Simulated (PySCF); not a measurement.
# CHI3 (SMILES IC(I)I): CAM-B3LYP/def2-SVP (core potential)

Aim: the vertical ionisation energy of CHI3 at CAM-B3LYP/def2-SVP (core potential), from 2 runs. The job is set up through a Python script.

Program for the calculation: PySCF 2.14.0.

2 further runs of the same task are left out: 2 that didn't finish.

### Step 1. The system as given

CHI3 has 5 atoms, charge 0, and is taken as a singlet. SMILES: `IC(I)I`. Geometry: relaxed at GFN2-xTB.

Bond lengths: I1–C2 2.155 Å, C2–I3 2.155 Å, C2–I4 2.155 Å, C2–H5 1.084 Å. Angles: I1–C2–I3 112.0°, I1–C2–I4 112.0°, I3–C2–I4 112.0°, I1–C2–H5 106.8°, I3–C2–H5 106.8°, I4–C2–H5 106.8°.

### Step 2. A single-point energy at CAM-B3LYP/def2-SVP (core potential)

Contents of geometry.xyz:

```xyz
5
CHI3
I     -0.700680     1.382270     1.438350
C      0.072010     0.092420    -0.105080
I      1.562030    -1.267710     0.651850
I     -1.501260    -0.937440    -1.157370
H      0.567890     0.730460    -0.827750
```

Contents of job.py:

```python
# iodoform
from pyscf import gto, dft

mol = gto.Mole()
mol.atom = 'geometry.xyz'
mol.ecp = {'I': 'def2-svp'}
mol.spin = 0
mol.charge = 0
mol.max_memory = 1860
mol.basis = 'def2-svp'
mol.verbose = 3
mol.build()

calc0 = dft.RKS(mol)
calc0.xc = 'cam-b3lyp'
calc0.conv_tol = 1e-10
calc0.grids.level = 4
calc0.kernel()
if not calc0.converged:
    calc0 = calc0.newton().run(calc0.mo_coeff, calc0.mo_occ)

energy = calc0.e_tot
print('E(%s) = %.9f' % ('CAM-B3LYP', energy))
```

Started as:

```
OMP_NUM_THREADS=1 python job.py
```

The log of the run:

```text
converged SCF energy = -931.730295187396
E(CAM-B3LYP) = -931.730295187
```

Wall time 37 s (1 thread of Arm Neoverse V1, shared host); peak memory 0.51 GiB.

### Step 3. The doublet cation, same level

Contents of calc.py:

```python
from pyscf import gto, dft

molecule = gto.Mole()
molecule.atom = '''
I     -0.700680     1.382270     1.438350
C      0.072010     0.092420    -0.105080
I      1.562030    -1.267710     0.651850
I     -1.501260    -0.937440    -1.157370
H      0.567890     0.730460    -0.827750
'''
molecule.spin = 1
molecule.verbose = 3
molecule.charge = 1
molecule.ecp = {'I': 'def2-svp'}
molecule.max_memory = 1860
molecule.basis = 'def2-svp'
molecule.build()

mf = dft.UKS(molecule)
mf.xc = 'cam-b3lyp'
mf.grids.level = 4
mf.conv_tol = 1e-10
mf.kernel()
if not mf.converged:
    mf = mf.newton().run(mf.mo_coeff, mf.mo_occ)

etot = mf.e_tot
print(f'total energy: {etot:.8f} hartree')
```

Started as:

```
OMP_NUM_THREADS=1 python calc.py
```

The log of the run:

```text
WARN: HOMO -0.268113194209542 >= LUMO -0.268050999799417

converged SCF energy = -931.388845079171  <S^2> = 0.75374755  2S+1 = 2.003744
total energy: -931.38884508 hartree
```

Run time: 86 s. Hardware: 1 thread of Arm Neoverse V1, shared host; peak memory 0.52 GiB.

### Step 4. Results

Level: CAM-B3LYP/def2-SVP (core potential).

| quantity | value |
| --- | --- |
| singlet CHI3: total energy | -931.73030 Eh |
| singlet CHI3: dipole moment | 0.58 D |
| singlet CHI3: HOMO energy | -8.37 eV |
| singlet CHI3: LUMO energy | -1.54 eV |
| singlet CHI3: HOMO–LUMO gap | 6.83 eV |
| doublet cation: total energy | -931.38885 Eh |
| doublet cation: HOMO energy (highest over α and β) | -13.53 eV |
| doublet cation: LUMO energy (lowest over α and β) | -10.21 eV |
| doublet cation: ⟨S²⟩ | 0.754 |
| vertical ionisation energy (to the doublet cation) | 9.291 eV |

In words: The vertical ionisation energy comes to 9.29 eV (896 kJ/mol). −ε(HOMO) before ionisation, 8.37 eV, is 0.92 eV below this ionisation energy. Mulliken charges (singlet CHI3) run from -0.45 on C2 to +0.17 on H5; they depend strongly on the basis. Mulliken charges (doublet cation) run from -0.51 on C2 to +0.43 on I1.
